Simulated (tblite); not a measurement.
**GFN1-xTB run of C2H6OSi (SMILES C[SiH]1CO1)**

Aim: the electronic atomisation energy of C2H6OSi at GFN1-xTB, from 5 runs. 

Program for the calculation: tblite 0.8.0.

20 further runs of the same task are left out: 20 set aside as unsound or not needed.

### 1 The molecule

The species is C2H6OSi (10 atoms), meant as a singlet with charge 0. SMILES: `C[SiH]1CO1`. The coordinates come from a GFN2-xTB relaxation.

Bond lengths: C1–Si2 1.886 Å, Si2–C3 1.846 Å, Si2–O4 1.644 Å, C3–O4 1.473 Å, C1–H5 1.086 Å, C1–H6 1.087 Å, C1–H7 1.087 Å, Si2–H8 1.451 Å, C3–H9 1.080 Å, C3–H10 1.081 Å. Some angles: C1–Si2–C3 121.1°, C1–Si2–O4 117.6°, C3–Si2–O4 49.5°, Si2–C3–O4 58.1°, Si2–O4–C3 72.4°, C1–Si2–H8 118.5°, C3–Si2–H8 116.9°, O4–Si2–H8 114.3°, Si2–C1–H5 111.3°, Si2–C1–H6 111.4°.

### 2 Energy and gradient at GFN1-xTB

calc.py reads:

```python
import json
import numpy as np
from ase import Atoms
from ase.units import Bohr
from tblite.ase import TBLite
from ase.units import kcal, mol as mol_
from ase.units import Debye

atoms = Atoms(["C", "Si", "C", "O", "H", "H", "H", "H", "H", "H"], positions=Bohr * np.array([
    [-2.006095, 2.248207, -0.120111],
    [0.450303, -0.115406, -1.157306],
    [2.062712, -2.171446, 1.153508],
    [-0.025681, -3.100285, -0.435998],
    [-1.294311, 4.167715, -0.250861],
    [-2.594594, 1.915937, 1.819447],
    [-3.676689, 2.123618, -1.307350],
    [1.710731, 0.279736, -3.559507],
    [3.806702, -3.140838, 0.723992],
    [1.566961, -2.207238, 3.134186],
]))
start = atoms.get_positions()

atoms.calc = TBLite(
    method="GFN1-xTB",
    charge=0,
    multiplicity=1,
    accuracy=0.1,
    spin_polarization=1.0,
    verbosity=0,
)
print(f"E: {atoms.get_potential_energy() / (kcal / mol_):.6f} kcal/mol")
print(f"Dipole: {np.linalg.norm(atoms.get_dipole_moment()) / Debye:.4f} D")
for a, q in zip(atoms, atoms.get_charges()):
    print(f"{a.symbol}{a.index + 1} {q:+.4f}")
print("Forces (eV/angstrom):")
for a, F in zip(atoms, atoms.get_forces()):
    print(f"{a.symbol:<2} {F[0]:11.6f} {F[1]:11.6f} {F[2]:11.6f}")
json.dump(dict(energy=atoms.get_potential_energy(), forces=atoms.get_forces().tolist(), dipole=atoms.get_dipole_moment().tolist(), charges=atoms.get_charges().tolist(),
               symbols=atoms.get_chemical_symbols(), start=start.tolist(), final=atoms.positions.tolist()), open("results.json", "w"))
```

The run is started by

```console
python calc.py
```

Log:

```text
E: -8797.159107 kcal/mol
Dipole: 3.0792 D
C1 -0.1727
Si2 +0.3652
C3 +0.0795
O4 -0.4419
H5 +0.0443
H6 +0.0592
H7 +0.0596
H8 -0.0373
H9 +0.0221
H10 +0.0219
Forces (eV/angstrom):
C     0.272137   -0.245063   -0.215012
Si    0.537826   -0.408829    0.238391
C     0.594849    1.291773   -0.002429
O    -0.975898   -0.401737   -0.795422
H    -0.063635    0.297845    0.026188
H    -0.137637    0.033588    0.208447
H    -0.284848    0.097993   -0.082233
H    -0.214713   -0.034982    0.121475
H     0.245403   -0.375514    0.154296
H     0.026516   -0.255073    0.346298
```

Wall time 0.33 s (1 thread of Intel Xeon at 2.50GHz (Skylake/Cascade Lake), shared host).

### 3 The C atom: the energy at GFN1-xTB

start.xyz reads:

```xyz
1
start geometry
C      0.000000     0.000000     0.000000
```

script.py reads:

```python
# GFN1-xTB single point
import json
import numpy as np
from tblite.interface import Calculator
from tblite.interface import symbols_to_numbers

symbols = list(map(str, np.loadtxt("start.xyz", skiprows=2, usecols=0, dtype=str, ndmin=1)))
numbers = np.array(symbols_to_numbers(symbols))
positions = np.loadtxt("start.xyz", skiprows=2, usecols=(1, 2, 3), ndmin=2) / 0.5291772

xtb = Calculator("GFN1-xTB", numbers, positions, charge=0, uhf=2)
xtb.set("accuracy", 0.1)
xtb.add("spin-polarization", 1.0)
result = xtb.singlepoint()

print(f"Total energy: {result.get('energy') * 2625.4996:.8f} kJ/mol")
eps = np.atleast_2d(result.get("orbital-energies")) * 27.211386
occ = np.atleast_2d(result.get("orbital-occupations"))
filled = occ.sum(axis=0) if eps.shape[0] == 1 else occ[0]
homo = np.nonzero(filled > 0.5)[0].max()
print(f"HOMO {eps[0, homo]:.4f} eV")
if homo + 1 < eps.shape[1]:
    print(f"LUMO {eps[0, homo + 1]:.4f} eV, gap {eps[0, homo + 1] - eps[0, homo]:.4f} eV")
mu = result.get("dipole") * 2.541746
print(f"dipole: {np.linalg.norm(mu):.4f} D, components " + " ".join(f"{c:.4f}" for c in mu))
q = result.get("charges")
print("Charges:", " ".join(f"{s}{i + 1}={c:+.4f}" for i, (s, c) in enumerate(zip(symbols, q))))
out = {k: np.asarray(result.get(k)).tolist() for k in ("energy", "gradient", "charges", "dipole", "orbital-energies", "orbital-occupations")}
out.update(symbols=symbols, positions=(positions * 0.529177210903).tolist())
json.dump(out, open("results.json", "w"))
```

Run the same way, it converges to -1.78467 Eh (log not shown).

### 4 The H atom: the energy at GFN1-xTB

calc.py reads:

```python
import json
import numpy as np
from tblite.interface import Calculator
from tblite.interface import symbols_to_numbers

geometry = """
H      0.000000     0.000000     0.000000
"""
lines = [l.split() for l in geometry.strip().splitlines()]
symbols = [l[0] for l in lines]
numbers = np.array(symbols_to_numbers(symbols))
positions = np.array([l[1:4] for l in lines], float) / 0.5291772

xtb = Calculator("GFN1-xTB", numbers, positions, charge=0, uhf=1)
xtb.set("verbosity", 0)
xtb.set("accuracy", 0.1)
xtb.add("spin-polarization", 1.0)
sp = xtb.singlepoint()

print(f"Energy: {sp.get('energy'):.8f} Eh")
eps = np.atleast_2d(sp.get("orbital-energies")) * 27.211386
occ = np.atleast_2d(sp.get("orbital-occupations"))
filled = occ.sum(axis=0) if eps.shape[0] == 1 else occ[0]
homo = np.nonzero(filled > 0.5)[0].max()
print("  MO   occupation   energy/eV")
for i in range(max(0, homo - 4), min(eps.shape[1], homo + 5)):
    print(f"{i + 1:4d} {filled[i]:10.4f} {eps[0, i]:12.4f}")
mu = sp.get("dipole") * 2.541746
print(f"|mu|: {np.linalg.norm(mu):.4f} D, components " + " ".join(f"{c:.4f}" for c in mu))
q = sp.get("charges")
print("Charges:", " ".join(f"{s}{i + 1}={c:+.4f}" for i, (s, c) in enumerate(zip(symbols, q))))
out = {k: np.asarray(sp.get(k)).tolist() for k in ("energy", "gradient", "charges", "dipole", "orbital-energies", "orbital-occupations")}
out.update(symbols=symbols, positions=(positions * 0.529177210903).tolist())
json.dump(out, open("results.json", "w"))
```

Run the same way, it converges to -0.43724 Eh (log not shown).

### 5 The O atom: the energy at GFN1-xTB

run.py reads:

```python
import json
import numpy as np
from tblite.interface import Calculator

symbols = ["O"]
numbers = np.array([8])
positions = np.array([  # bohr
    [0.000000, 0.000000, 0.000000],
])

calculator = Calculator("GFN1-xTB", numbers, positions, charge=0, uhf=2)
calculator.set("verbosity", 0)
calculator.set("accuracy", 0.1)
calculator.add("spin-polarization", 1.0)
res = calculator.singlepoint()

print(f"Energy: {res.get('energy') * 627.5095:.8f} kcal/mol")
eps = np.atleast_2d(res.get("orbital-energies")) * 27.211386
occ = np.atleast_2d(res.get("orbital-occupations"))
filled = occ.sum(axis=0) if eps.shape[0] == 1 else occ[0]
homo = np.nonzero(filled > 0.5)[0].max()
print("  MO   occupation   energy/eV")
for i in range(max(0, homo - 4), min(eps.shape[1], homo + 5)):
    print(f"{i + 1:4d} {filled[i]:10.4f} {eps[0, i]:12.4f}")
mu = res.get("dipole") * 2.541746
print(f"Dipole moment: {np.linalg.norm(mu):.4f} D, components " + " ".join(f"{c:.4f}" for c in mu))
q = res.get("charges")
print("Charges:", " ".join(f"{s}{i + 1}={c:+.4f}" for i, (s, c) in enumerate(zip(symbols, q))))
out = {k: np.asarray(res.get(k)).tolist() for k in ("energy", "gradient", "charges", "dipole", "orbital-energies", "orbital-occupations")}
out.update(symbols=symbols, positions=(positions * 0.529177210903).tolist())
json.dump(out, open("results.json", "w"))
```

Run the same way, it converges to -4.40654 Eh (log not shown).

### 6 The Si atom: a single-point energy at GFN1-xTB

job.py reads:

```python
import json
import numpy as np
from tblite.interface import Calculator

symbols = ["Si"]
numbers = np.array([14])
positions = np.array([
    [0.000000, 0.000000, 0.000000],
]) / 0.52917721  # angstrom to bohr

calc = Calculator("GFN1-xTB", numbers, positions, charge=0, uhf=2)
calc.set("accuracy", 0.1)
calc.add("spin-polarization", 1.0)
res = calc.singlepoint()

print(f"Energy: {res.get('energy'):.8f} Eh")
eps = np.atleast_2d(res.get("orbital-energies")) * 27.211386
occ = np.atleast_2d(res.get("orbital-occupations"))
filled = occ.sum(axis=0) if eps.shape[0] == 1 else occ[0]
homo = np.nonzero(filled > 0.5)[0].max()
print(f"HOMO {eps[0, homo]:.4f} eV")
if homo + 1 < eps.shape[1]:
    print(f"LUMO {eps[0, homo + 1]:.4f} eV, gap {eps[0, homo + 1] - eps[0, homo]:.4f} eV")
mu = res.get("dipole") * 2.541746
print(f"dipole: {np.linalg.norm(mu):.4f} D, components " + " ".join(f"{c:.4f}" for c in mu))
q = res.get("charges")
print("Charges:", " ".join(f"{s}{i + 1}={c:+.4f}" for i, (s, c) in enumerate(zip(symbols, q))))
out = {k: np.asarray(res.get(k)).tolist() for k in ("energy", "gradient", "charges", "dipole", "orbital-energies", "orbital-occupations")}
out.update(symbols=symbols, positions=(positions * 0.529177210903).tolist())
json.dump(out, open("results.json", "w"))
```

Run the same way, it converges to -1.65220 Eh (log not shown).

### 7 Outcome

Level: GFN1-xTB.

| quantity | value |
| --- | --- |
| molecule: total energy | -14.01917 Eh |
| molecule: dipole moment | 3.08 D |
| molecule: largest force on an atom | 1.422 eV/Å |
| C atom: total energy | -1.78467 Eh |
| C atom: dipole moment | 0.00 D |
| C atom: HOMO energy (as the program lists it) | -11.29 eV |
| C atom: largest force on an atom | 0.000 eV/Å |
| H atom: total energy | -0.43724 Eh |
| H atom: dipole moment | 0.00 D |
| H atom: HOMO energy (as the program lists it) | -12.87 eV |
| H atom: largest force on an atom | 0.000 eV/Å |
| O atom: total energy | -4.40654 Eh |
| O atom: dipole moment | 0.00 D |
| O atom: HOMO energy (as the program lists it) | -19.40 eV |
| O atom: largest force on an atom | 0.000 eV/Å |
| Si atom: total energy | -1.65220 Eh |
| Si atom: dipole moment | 0.00 D |
| Si atom: HOMO energy (as the program lists it) | -8.34 eV |
| Si atom: LUMO energy (as the program lists it) | -3.14 eV |
| Si atom: largest force on an atom | 0.000 eV/Å |
| electronic atomisation energy | 48.100 eV |

In words: Taking the molecule apart into free atoms costs 48.10 eV (1109 kcal/mol), before zero-point energy and without spin-orbit coupling. The largest force (molecule) is 1.42 eV/Å: the shape isn't a stationary point for this species at this level. Tight-binding and semi-empirical models aren't fitted to free atoms, so this value can be far from the true one. Mulliken charges (molecule) run from -0.44 on O4 to +0.37 on Si2.
